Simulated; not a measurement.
# CuMo3: one candidate of a structure search, part 3 of 4

Where does this trial cell of CuMo3 go when cell and atoms are let free?

DFT PBE, scalar-relativistic, plane waves, PAW. Earlier steps stand in the parts before.

## (4) Coarse relaxation, continued

The end of the coarse run is made exact in the group found at a tolerance of 0.06 Å and reduced to its primitive cell.

input.yaml reads:

```yaml
crystal:
  lattice:
    - [0.0, 3.1067511598, 3.1067511598]
    - [3.1067511598, 0.0, 3.1067511598]
    - [3.1067511598, 3.1067511598, 0.0]
  atoms:
    - { symbol: Cu, position: [0.0, 0.0, 0.0] }
    - { symbol: Mo, position: [0.25, 0.25, 0.25] }
    - { symbol: Mo, position: [0.75, 0.75, 0.75] }
    - { symbol: Mo, position: [0.5, 0.5, 0.5] }
basis:
  ecutwfc: 420
kpoints:
  mp_grid: { grid: [6, 6, 6] }
hamiltonian:
  xc: pbe
scf:
  occupations: { method: gaussian, width: 0.1 }
  lower_state_search: "off"
output:
  forces: true
  stress: true
  eigenvalues: true
relax:
  adjacent_minimum: "off"
  f_tol: 0.04
  max_steps: 70
  cell: { stress_tol: 0.4 }
```

On the command line:

```bash
$ dft run input.yaml --threads 1 --pin off --max-ram 2560MiB --backend cpu --events-out ev --progress --plain --runs-dir out
```

Standard output:

```text
Warning: RAYON_NUM_THREADS=1 ignored (pool sized by the plan → 1); use --threads N
Engine: dft, aarch64-unknown-linux-gnu
Pseudopotentials: kind: paw
Pseudopotential: Cu, paw, valence charge 19, recommended cutoff 420 eV (normal), Cu.paw
Pseudopotential: Mo, paw, valence charge 14, recommended cutoff 420 eV (normal), Mo.paw
Functional definition: PBE
  parameter kappa = 0.804
  parameter beta = 0.06672455060314922
  exchange = pbe_x(kappa = kappa, mu = beta*pi^2/3)
  correlation = pbe_c(beta = beta)
Crystal: 4 atoms, lattice volume = 59.972 Å³
Basis set: ecut = 420 eV, 1211 PW (Γ), exchange–correlation on 60×60×60 points (8 copies of the dense FFT grid, shifted against one another)
Bands: 37, of which v1, the nominal top of the filled ones, is band 31 counted from 1 (30 counted from 0)
Symmetry: 48 space group operations
Space group: Fm-3m (ITA 225), of the structure as read, at distance tolerance 3.9e-5 Å
k-points: 16 of 216
Non-local potential: Cu, projectors of the file, l = 0: 3, l = 1: 2, l = 2: 3, l = 3: 1
Non-local potential: Mo, projectors of the file, l = 0: 3, l = 1: 2, l = 2: 2, l = 3: 1
PAW form: soft (Blöchl's): semilocal exchange-correlation on the pseudo side does not see the compensation charge
PAW one-centre angular grid: Cu, 590 points (default); XC on 64 Gauss nodes
PAW one-centre angular grid: Mo, 590 points (default); XC on 64 Gauss nodes
Initial density: superposition of atomic densities (neutral atoms: chi_scale 0, normalization atom), corrected by the library's trained network
Initial wavefunctions: pseudopotential atomic-orbital guess
Functional: x = pbe(κ = 0.804, μ = 0.2195149727645171), c = pbe(β = 0.06672455060314922)
SCF iter   1: F=—  HF=-21491.892446 eV  |F-HF|=—  |Δ(HF+E_count)|=         —  Δρ=3.89e-3  dr2=9.98e-3  ethr=1.77e-3  ⟨swp⟩=5.1  Hψ=1903  notcnv=0
preconditioner: auto → none  [insulator: Δε(μ)=0.116 eV  Ē_g=4.591 eV  σ=0.100 eV  W_gap=0.57  n_scr=14 (ndim 8)  ℏωp=25.8 eV  f_vac=0.000  D(μ)=4.36/eV (n_scr^D=58)  ε∞_Penn≈32.6]
SCF iter   2: F=—  HF=-21491.893459 eV  |F-HF|=—  |Δ(HF+E_count)|=   1.01e-3  Δρ=1.57e-3  dr2=5.77e-4  ethr=1.64e-5  ⟨swp⟩=2.2  Hψ=1096  notcnv=0
SCF iter   3: F=—  HF=-21491.893525 eV  |F-HF|=—  |Δ(HF+E_count)|=   6.63e-5  Δρ=7.07e-4  dr2=1.34e-4  ethr=9.46e-7  ⟨swp⟩=2.1  Hψ=941  notcnv=0
SCF iter   4: F=—  HF=-21491.893528 eV  |F-HF|=—  |Δ(HF+E_count)|=   3.14e-6  Δρ=1.55e-4  dr2=4.90e-6  ethr=2.20e-7  ⟨swp⟩=2.0  Hψ=751  notcnv=0
SCF iter   5: F=—  HF=-21491.893530 eV  |F-HF|=—  |Δ(HF+E_count)|=   2.34e-6  Δρ=3.13e-5  dr2=4.18e-7  ethr=8.04e-9  ⟨swp⟩=2.0  Hψ=1046  notcnv=0
SCF iter   6: F=-21491.893530 eV  HF=-21491.893530 eV  |F-HF|=2.18e-10  |Δ(HF+E_count)|=   4.37e-8  Δρ=3.46e-6  dr2=2.67e-9  ethr=1.64e-10  ⟨swp⟩=6.9  Hψ=2214  notcnv=0
SCF 1 converged in 6 iterations: F = -21491.893530 eV  dr2 = 2.67e-9
relax step   1: F+E_penalty+E_count = -21491.89353046 eV  Δ(F+E_penalty+E_count) = +0.000e0 eV  max|allowed force component| = 3.469e-17 eV/Å  Δτ_max = 0.0000 Å  P = +0.142 GPa  Ω = 59.972 Å³  (6 SCF iters, dr2 threshold 1.00e-7 eV, accepted)
Initial density: handed on by an earlier stage of this run
Initial wavefunctions: pseudopotential atomic-orbital guess (no wavefunctions were taken with the density)
iter 1 solved again at ethr=5.34e-8 eV; its pass at ethr=3.10e-3 eV (dr2=3.26e-5 eV) is discarded
SCF iter   1: F=—  HF=-21491.893528 eV  |F-HF|=—  |Δ(HF+E_count)|=         —  Δρ=3.44e-6  dr2=2.23e-9  ethr=5.34e-8  ⟨swp⟩=3.0  Hψ=3612  notcnv=0
eigensolver tolerance schedule: the retry pair's looser diagonalisation over-reported the residual by 14630.99 of it (diagonalisation noise at 0.34 of the residual, at the tolerance the schedule requests for it); recorded, not acted on — ethr = c·dr2/N_el stays at c = 1.0e-1
preconditioner: auto → none  [insulator: Δε(μ)=0.107 eV  Ē_g=4.567 eV  σ=0.100 eV  W_gap=0.53  n_scr=14 (ndim 8)  ℏωp=25.8 eV  f_vac=0.000  D(μ)=4.42/eV (n_scr^D=58)  ε∞_Penn≈33.0]
SCF iter   2: F=—  HF=-21491.893530 eV  |F-HF|=—  |Δ(HF+E_count)|=   2.65e-6  Δρ=2.76e-6  dr2=2.58e-9  ethr=3.65e-12  ⟨swp⟩=3.0  Hψ=1269  notcnv=0
iter 3 did not close the SCF: its close was put off for the readings that it lacked (scf_convergence_deferred on its scf_iter line)
SCF iter   3: F=-21491.893530 eV  HF=-21491.893530 eV  |F-HF|=1.75e-10  |Δ(HF+E_count)|=  1.96e-10  Δρ=6.40e-7  dr2=1.76e-10  ethr=3.65e-12  ⟨swp⟩=2.0  Hψ=721  notcnv=0
iter 4 did not close the SCF: its close was put off for the readings that it lacked (scf_convergence_deferred on its scf_iter line)
SCF iter   4: F=-21491.893530 eV  HF=-21491.893530 eV  |F-HF|=5.46e-11  |Δ(HF+E_count)|=  4.00e-11  Δρ=2.82e-7  dr2=5.24e-11  ethr=1.00e-12  ⟨swp⟩=2.0  Hψ=775  notcnv=0
iter 5 did not close the SCF: its close was put off for the readings that it lacked (scf_convergence_deferred on its scf_iter line)
SCF iter   5: F=-21491.893530 eV  HF=-21491.893530 eV  |F-HF|=0.00e0  |Δ(HF+E_count)|=  1.82e-11  Δρ=1.21e-7  dr2=5.02e-12  ethr=1.00e-12  ⟨swp⟩=1.0  Hψ=592  notcnv=0
iter 6 did not close the SCF: its close was put off for the readings that it lacked (scf_convergence_deferred on its scf_iter line)
SCF iter   6: F=-21491.893530 eV  HF=-21491.893530 eV  |F-HF|=3.64e-12  |Δ(HF+E_count)|=  3.64e-12  Δρ=2.41e-8  dr2=4.17e-13  ethr=1.00e-12  ⟨swp⟩=1.0  Hψ=592  notcnv=0
SCF iter   7: F=-21491.893530 eV  HF=-21491.893530 eV  |F-HF|=3.64e-12  |Δ(HF+E_count)|=    0.00e0  Δρ=1.68e-8  dr2=1.30e-13  ethr=1.00e-12  ⟨swp⟩=1.1  Hψ=1249  notcnv=0
SCF 2 converged in 7 iterations: F = -21491.893530 eV  dr2 = 1.30e-13
relax step   2: F+E_penalty+E_count = -21491.89353046 eV  Δ(F+E_penalty+E_count) = -9.386e-10 eV  max|allowed force component| = 2.544e-17 eV/Å  Δτ_max = 0.0000 Å  P = +0.142 GPa  Ω = 59.972 Å³  stress off target by 1.42e-1 GPa  SCF on the basis re-selected at this cell (its energy is not comparable with the rows above)  (7 SCF iters)
basis re-selected at this cell: Δ(F+E_penalty+E_count) = -9.386e-10 eV, ΔP = -0.000 GPa vs the last step (what re-selecting the basis moved, of the pressure what is left beyond the Pulay correction that the steps carried, after the strain that the cell walked since its last selection, with what the two solves' SCF thresholds leave and, on support functions, any second-order correction that the steps lacked; it is no measure of the basis error at this ecutwfc). This SCF's stress stands 1.42e-1 GPa from its target on what of the cell is left free (relax.cell.stress_tol is 4.00e-1 GPa) and its largest allowed force component is 2.54e-17 eV/Å (relax.f_tol is 4.00e-2 eV/Å): within both
SCF converged after 7 iterations
Free energy (F): -21491.893530 eV
Harris-Foulkes:  -21491.893530 eV  (|F-HF|=3.64e-12)
Internal energy: -21491.871408 eV  (E = F + TS)
E sigma→0 (E₀):  -21491.882469 eV
Entropy (-TS):   -0.022122 eV (-5.531 meV/atom)
Fermi energy:    19.618296 eV
--- Per-component energies (eV) ---
  E_band       = -528.439178
  E_kinetic    = 1620.933108
  E_local      = -6912.360777  (includes V_loc(G=0)·N_el)
  E_nonlocal   = 813.865790
  E_hartree    = 2813.016786
  E_xc         = -639.787661
  E_vxc        = -802.283665  (∫ρ·V_xc dr)
  E_paw        = -11261.856423  (= ΣΔE_a)
  E_vpaw       = -874.627557  (= ΣTr[D̂ρ^β])
  E_aug_tail   = 0.000383  (compensation charges beyond the density's cutoff)
  E_ewald      = -7925.682614
  E_smearing   = -0.022122  (= −TS)
  E_closure    = 0.000000  (closes the sum)
  Σ components = -21491.893530   (vs F -21491.893530, Δ=0.00e0)
--- Forces (eV/Å), atoms counted from 1 ---
  atom   1  Cu    -0.00000000     0.00000000    -0.00000000
  atom   2  Mo    -0.00000000     0.00000000     0.00000000
  atom   3  Mo     0.00000000     0.00000000     0.00000000
  atom   4  Mo     0.00000000    -0.00000000    -0.00000000
  max |Σ_I F_I| component: 3.24e-17 eV/Å
--- Stress (GPa, compression-positive) ---
        0.141818       0.000000       0.000000
        0.000000       0.141818      -0.000000
        0.000000       0.000000       0.141818
  P = ⅓ Tr σ = 0.1418 GPa (1.418 kbar)
--- Band table (eV; the first three rows and the last of 16) ---
  k-point 0: bands = ["-93.3731", "-50.7282", "-50.7282", "-50.7282", "-41.4099", "-41.2104", "-41.0113", "-15.6268", "-15.6268", "-15.6268", "-15.4649", "-15.4649", "-15.4649", "-14.8613", "-14.8613", "-14.8613", "12.0263", "14.6279", "14.6279", "16.1968", "16.1968", "16.1968", "16.6667", "16.6667", "16.6667", "17.7631", "17.7631", "17.9842", "17.9842", "17.9842", "21.9614", "21.9614", "22.1588", "22.1588", "22.1588", "22.4480", "22.4480"]
  k-point 1: bands = ["-93.3731", "-50.7283", "-50.7282", "-50.7282", "-41.3899", "-41.2153", "-41.0271", "-15.6974", "-15.6783", "-15.6783", "-15.4201", "-15.4201", "-15.3459", "-14.9120", "-14.8539", "-14.8539", "12.4494", "14.8614", "14.8614", "15.8484", "16.1137", "16.1137", "16.6586", "16.6586", "16.6855", "17.7209", "17.7209", "18.1475", "18.1475", "18.2190", "20.9545", "21.4086", "21.4086", "21.8842", "21.8842", "22.6139", "22.6139"]
  k-point 2: bands = ["-93.3731", "-50.7283", "-50.7282", "-50.7282", "-41.3398", "-41.2298", "-41.0640", "-15.7456", "-15.7456", "-15.7113", "-15.3677", "-15.3677", "-15.2915", "-14.9566", "-14.8375", "-14.8375", "13.5426", "15.4740", "15.4740", "15.7020", "16.0719", "16.0719", "16.3037", "16.5618", "16.5618", "17.2964", "17.2964", "17.8259", "18.7480", "18.7480", "19.9876", "20.3641", "20.3641", "21.7763", "21.7763", "22.3650", "22.3650"]
  k-point 15: bands = ["-93.3731", "-50.7284", "-50.7283", "-50.7283", "-41.2530", "-41.2407", "-41.1413", "-15.9446", "-15.8246", "-15.5513", "-15.5077", "-15.1958", "-15.1804", "-14.9901", "-14.8482", "-14.8093", "14.2537", "14.9622", "15.4521", "15.4959", "16.1054", "16.1924", "16.3237", "16.9043", "17.4144", "17.4190", "17.9523", "18.1996", "18.5650", "19.0557", "19.4348", "20.4246", "20.8261", "21.2743", "21.5360", "21.9428", "22.4751"]
--- Relaxed structure (1 steps of the walk, 1 accepted, 1 SCFs on fresh bases) ---
  F+E_penalty+E_count = -21491.89353046 eV   max|allowed force component| = 2.544e-17 eV/Å   (the final SCF, on the basis selected at the relaxed cell)
  cell:  # Å, volume = 59.9721 Å³
    - [0.0, 3.1067511598, 3.1067511598]
    - [3.1067511598, 0.0, 3.1067511598]
    - [3.1067511598, 3.1067511598, 0.0]
  atoms:
    - { symbol: Cu, position: [0.0, 0.0, 0.0] }
    - { symbol: Mo, position: [0.25, 0.25, 0.25] }
    - { symbol: Mo, position: [0.75, 0.75, 0.75] }
    - { symbol: Mo, position: [0.5, 0.5, 0.5] }
```

Wall time 4.4 s (1 thread of Arm Neoverse V1, shared host); peak memory 0.34 GiB.

The steps of the relaxation:

| step | E - E(step 1) (eV/cell) | largest force component (eV/Å) | pressure (GPa) | volume (Å³) |
| --- | --- | --- | --- | --- |
| 1 | 0.0000 | 0.0000 | 0.14 | 59.97 |
| 2 | 0.0000 | 0.0000 | 0.14 | 59.97 |

Step 1 is the start. Step 2 repeats the geometry before it on a plane-wave basis chosen anew for that cell, so its energy need not be comparable with the rows above.

Lengths and angles in the start's conventional setting:

|  | before | after | change |
| --- | --- | --- | --- |
| a (Å) | 6.214 | 6.214 | 0.0 % |
| b (Å) | 6.214 | 6.214 | 0.0 % |
| c (Å) | 6.214 | 6.214 | 0.0 % |
| volume (Å³/atom) | 14.99 | 14.99 | 0.0 % |
| shortest distance (Å) | 2.691 | 2.691 | 0.0 % |
| space group (0.01 Å) | Fm-3m | Fm-3m | same |

Forces and stress were held to the start's 48 operations: a distortion of lower symmetry was not tested.

## (5) Spin check on a coarse mesh

input.yaml reads:

```yaml
crystal:
  lattice:
    - [0.0, 3.1067511598, 3.1067511598]
    - [3.1067511598, 0.0, 3.1067511598]
    - [3.1067511598, 3.1067511598, 0.0]
  atoms:
    - { symbol: Cu, position: [0.0, 0.0, 0.0] }
    - { symbol: Mo, position: [0.25, 0.25, 0.25], spin: 1.0 }
    - { symbol: Mo, position: [0.75, 0.75, 0.75], spin: 1.0 }
    - { symbol: Mo, position: [0.5, 0.5, 0.5], spin: 1.0 }
basis:
  ecutwfc: 420
kpoints:
  mp_grid: { grid: [6, 6, 6] }
hamiltonian:
  xc: pbe
scf:
  occupations: { method: gaussian, width: 0.1 }
  lower_state_search: "off"
output:
  forces: true
  stress: true
  eigenvalues: true
  populations: true
magnetization:
  spin_polarized: true
```

On the command line:

```bash
$ dft run input.yaml --threads 1 --pin off --max-ram 2560MiB --backend cpu --events-out ev --progress --plain --runs-dir out
```

Standard output, shortened:

```text
[...]
SCF converged after 17 iterations
Magnetization: 0.0000 μB (30.5000 up, 30.5000 down)
Absolute magnetization: 0.0000 μB (∫|ρ↑−ρ↓|, with the PAW one-centre terms)
Spin contamination: 0.0000 ħ² per cell (⟨S²⟩ above its minimum at these occupations)
[...]
        0.141818       0.000000       0.000000
        0.000000       0.141818       0.000000
        0.000000       0.000000       0.141818
  P = ⅓ Tr σ = 0.1418 GPa (1.418 kbar)
--- Band table (eV; the first three rows and the last of 32) ---
[...]
--- Löwdin populations: 4 sites ---
  site symbol       q [e]    m [muB]
     0     Cu     18.3822     0.0000
     1     Mo     14.0544     0.0000
     2     Mo     14.0544     0.0000
     3     Mo     14.1058    -0.0000
  spilling = 0.006612 (of n_electrons = 61.000000)
```

It took 8.1 s on 1 thread of Arm Neoverse V1, shared host; peak memory 0.35 GiB.

Per atom:

| atom | Löwdin electrons |
| --- | --- |
| Cu1 | 18.38 |
| Mo2 | 14.05 |
| Mo3 | 14.05 |
| Mo4 | 14.11 |

The Löwdin counts miss 0.40 of the 61 electrons, which the atomic orbitals do not span, so they are no charges.

The same cell is solved with trial moments on Mo. The largest site moment that stays is 0.00 μB and the cell's total 0.00 μB. The workflow keeps spin only above 0.25 μB on a site, so the next run goes without spin.

[end of part 3 of 4]
